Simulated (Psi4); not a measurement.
# UMP2/def2-TZVP (density fitting, density fitting for correlation, sweep point 1) run of BGeH4 (SMILES [BH2][GeH2])

What is the vertical ionisation energy of BGeH4 at UMP2/def2-TZVP (density fitting, density fitting for correlation, sweep point 1)? The job is set up through a Python script.

The results are computed with Psi4 1.11.

### 1 The structure to begin with

The species is BGeH4 (6 atoms), meant as a doublet with charge 0. SMILES: `[BH2][GeH2]`. The shape comes from GFN2-xTB, which is rough for such elements, and wasn't checked as a minimum.

Bond lengths: B1–Ge2 1.922 Å, B1–H3 1.170 Å, B1–H4 1.169 Å, Ge2–H5 1.528 Å, Ge2–H6 1.528 Å. Angles: B1–Ge2–H5 129.8°, B1–Ge2–H6 129.7°, Ge2–B1–H3 119.3°, Ge2–B1–H4 119.1°, H5–Ge2–H6 100.4°, H3–B1–H4 121.6°.

### 2 A single-point energy at UMP2/def2-TZVP (density fitting, density fitting for correlation, sweep point 1)

bgeh4.py

```python
import psi4

psi4.set_memory('1600 MB')
psi4.set_num_threads(1)
psi4.set_output_file('output.dat', False)

molecule = psi4.geometry("""
0 2
B     -0.012800    -1.089570     0.124830
Ge     0.012730     0.820130    -0.090400
H     -0.774610    -1.570630     0.870550
H      0.740510    -1.741390    -0.487720
H      0.891660     1.692480    -0.985930
H     -0.857490     1.888970     0.568670
symmetry c1
""")

psi4.set_options({
    'basis': 'def2-TZVP',
    'reference': 'uhf',
    'puream': True,
    'scf_type': 'df',
    'num_frozen_docc': 10,
    'maxiter': 150,
})

energy_value = psi4.energy("mp2")
print('E =', round(energy_value, 9))
for k, v in sorted(psi4.core.scalar_variables().items()):
    print(f'{k:45s} {v:18.10f}')
```

On the command line:

```console
$ python bgeh4.py
```

output.dat:

```text
[...]
  Running in c1 symmetry.
[...]
  Nuclear repulsion =   86.055500737404273
[...]
  Multiplicity = 2
[...]
  Nalpha       = 21
  Nbeta        = 20
[...]
    Number of basis functions: 103
[...]
   @DF-UHF iter   1: -2101.06994749075557   -3.12974e+00   2.65003e-02 ADIIS/DIIS
[...]
   @DF-UHF iter  14: -2102.32435909239121   -1.36424e-12   4.36784e-09 DIIS
[...]
   @S^2 Observed:                7.613386718E-01
[...]
    Orbital Energies [Eh]
    ---------------------
    Alpha Occupied:
       1A   -405.230932     2A    -52.140583     3A    -46.230800
       4A    -46.227242     5A    -46.226034     6A     -7.608746
       7A     -7.185328     8A     -5.166472     9A     -5.158228
      10A     -5.156313    11A     -1.636040    12A     -1.634213
      13A     -1.631799    14A     -1.629652    15A     -1.626386
      16A     -0.775259    17A     -0.653553    18A     -0.520304
      19A     -0.455144    20A     -0.445074    21A     -0.307848
    Alpha Virtual:
      22A      0.066947    23A      0.122715    24A      0.143773
      25A      0.157880    26A      0.184381    27A      0.188058
[...]
  @DF-UHF Final Energy: -2102.32435909239121
   => Energetics <=
    Nuclear Repulsion Energy =             86.0555007374042731
    One-Electron Energy =               -3101.8632105815631803
    Two-Electron Energy =                 913.4833507517680573
    Total Energy =                      -2102.3243590923912052
  UHF NO Occupations:
  HONO-2 :   19  A 1.9993963
  HONO-1 :   20  A 1.9957333
[...]
 Multipole Moments:
 ------------------------------------------------------------------------------------
     Multipole            Electronic (a.u.)      Nuclear  (a.u.)        Total (a.u.)
 ------------------------------------------------------------------------------------
 L = 1.  Multiply by 2.5417464519 to convert [e a0] to [Debye]
 Dipole X            :          0.0499256           -0.0478953            0.0020304
 Dipole Y            :          2.9440279           -2.7805672            0.1634607
 Dipole Z            :         -0.3203080            0.3010431           -0.0192649
 Magnitude           :                                                    0.1646046
[...]
```

On the terminal:

```text
E = -2102.663414981
CURRENT CORRELATION ENERGY                         -0.3390558881
CURRENT ENERGY                                  -2102.6634149805
CURRENT REFERENCE ENERGY                        -2102.3243590924
CUSTOM SCS-MP2 CORRELATION ENERGY                  -0.3328101249
CUSTOM SCS-MP2 TOTAL ENERGY                     -2102.6571692173
DD SOLVATION ENERGY                                 0.0000000000
HF KINETIC ENERGY                                2102.4175340080
HF POTENTIAL ENERGY                             -4204.7418931004
HF TOTAL ENERGY                                 -2102.3243590924
HF VIRIAL RATIO                                     1.9999556820
MP2 CORRELATION ENERGY                             -0.3390558881
MP2 DOUBLES ENERGY                                 -0.3390558881
MP2 OPPOSITE-SPIN CORRELATION ENERGY               -0.2536055718
MP2 SAME-SPIN CORRELATION ENERGY                   -0.0854503164
MP2 SINGLES ENERGY                                 -0.0000000000
MP2 TOTAL ENERGY                                -2102.6634149805
NUCLEAR REPULSION ENERGY                           86.0555007374
ONE-ELECTRON ENERGY                             -3101.8632105816
PCM POLARIZATION ENERGY                             0.0000000000
PE ENERGY                                           0.0000000000
SCF ITERATION ENERGY                            -2102.3243590924
SCF ITERATIONS                                     14.0000000000
SCF TOTAL ENERGY                                -2102.3243590924
SCS-MP2 CORRELATION ENERGY                         -0.3328101249
SCS-MP2 TOTAL ENERGY                            -2102.6571692173
TWO-ELECTRON ENERGY                               913.4833507518
```

It took 3.9 s on 1 thread of Intel Xeon Platinum 8175M at 2.50GHz (Skylake/Cascade Lake), shared host; peak memory 0.26 GiB.

### 3 The singlet cation

job.py

```python
import psi4

psi4.set_memory('1600 MB')
psi4.set_num_threads(1)
psi4.core.set_output_file('bgeh4.out', False)

molecule = psi4.geometry("""
1 1
B     -0.012800    -1.089570     0.124830
Ge     0.012730     0.820130    -0.090400
H     -0.774610    -1.570630     0.870550
H      0.740510    -1.741390    -0.487720
H      0.891660     1.692480    -0.985930
H     -0.857490     1.888970     0.568670
symmetry c1
""")

options = {'basis': 'def2-TZVP', 'puream': True, 'scf_type': 'df', 'num_frozen_docc': 10}
psi4.set_options(options)

E = psi4.energy('mp2')
print('E =', round(E, 9))
```

On the command line:

```console
$ python job.py
```

bgeh4.out:

```text
[...]
  Running in c1 symmetry.
[...]
  Nuclear repulsion =   86.055500737404273
[...]
  Multiplicity = 1
[...]
  Nalpha       = 20
  Nbeta        = 20
[...]
    Number of basis functions: 103
[...]
   @DF-RHF iter   1: -2101.00288719876153   -3.06268e+00   2.53840e-02 DIIS/ADIIS
[...]
   @DF-RHF iter  11: -2102.04086599083530   -2.86491e-11   4.20558e-09 DIIS
[...]
    Orbital Energies [Eh]
    ---------------------
    Doubly Occupied:
       1A   -405.518915     2A    -52.428129     3A    -46.517649
       4A    -46.514077     5A    -46.513140     6A     -7.847894
       7A     -7.471503     8A     -5.452221     9A     -5.442214
      10A     -5.441598    11A     -1.927002    12A     -1.922276
      13A     -1.920284    14A     -1.911455    15A     -1.908913
      16A     -1.002443    17A     -0.878422    18A     -0.747091
      19A     -0.687691    20A     -0.687484
[...]
  @DF-RHF Final Energy: -2102.04086599083530
   => Energetics <=
    Nuclear Repulsion Energy =             86.0555007374042731
    One-Electron Energy =               -3090.7119279566309160
    Two-Electron Energy =                 902.6155612283914706
    Total Energy =                      -2102.0408659908353002
[...]
 Multipole Moments:
 ------------------------------------------------------------------------------------
     Multipole            Electronic (a.u.)      Nuclear  (a.u.)        Total (a.u.)
 ------------------------------------------------------------------------------------
 L = 1.  Multiply by 2.5417464519 to convert [e a0] to [Debye]
 Dipole X            :          0.0475022           -0.0478953           -0.0003930
 Dipole Y            :          2.4847010           -2.7805672           -0.2958663
 Dipole Z            :         -0.2645024            0.3010431            0.0365408
 Magnitude           :                                                    0.2981145
[...]
```

On the terminal:

```text
E = -2102.355552296
```

Wall time 3.3 s (1 thread of Intel Xeon Platinum 8175M at 2.50GHz (Skylake/Cascade Lake), shared host); peak memory 0.26 GiB.

### 4 What came out

Level: UMP2/def2-TZVP (density fitting, density fitting for correlation, sweep point 1), 10 core orbitals frozen.

| quantity | value |
| --- | --- |
| doublet BGeH4: total energy | -2102.66341 Eh |
| doublet BGeH4: HOMO energy (Hartree–Fock orbitals) (highest over α and β) | -8.38 eV |
| doublet BGeH4: LUMO energy (Hartree–Fock orbitals) (lowest over α and β) | 0.26 eV |
| doublet BGeH4: correlation energy (10 core orbitals frozen) | -339.1 mEh |
| doublet BGeH4: ⟨S²⟩ of the reference determinant | 0.761 |
| singlet cation: total energy | -2102.35555 Eh |
| singlet cation: HOMO energy (Hartree–Fock orbitals) | -18.71 eV |
| singlet cation: LUMO energy (Hartree–Fock orbitals) | -7.10 eV |
| singlet cation: HOMO–LUMO gap (Hartree–Fock orbitals) | 11.61 eV |
| singlet cation: correlation energy (10 core orbitals frozen) | -314.7 mEh |
| vertical ionisation energy (to the singlet cation) | 8.377 eV |

Removing an electron at fixed nuclei costs 8.38 eV (808 kJ/mol). Only the singlet of the ionised species was computed; a triplet could lie lower.
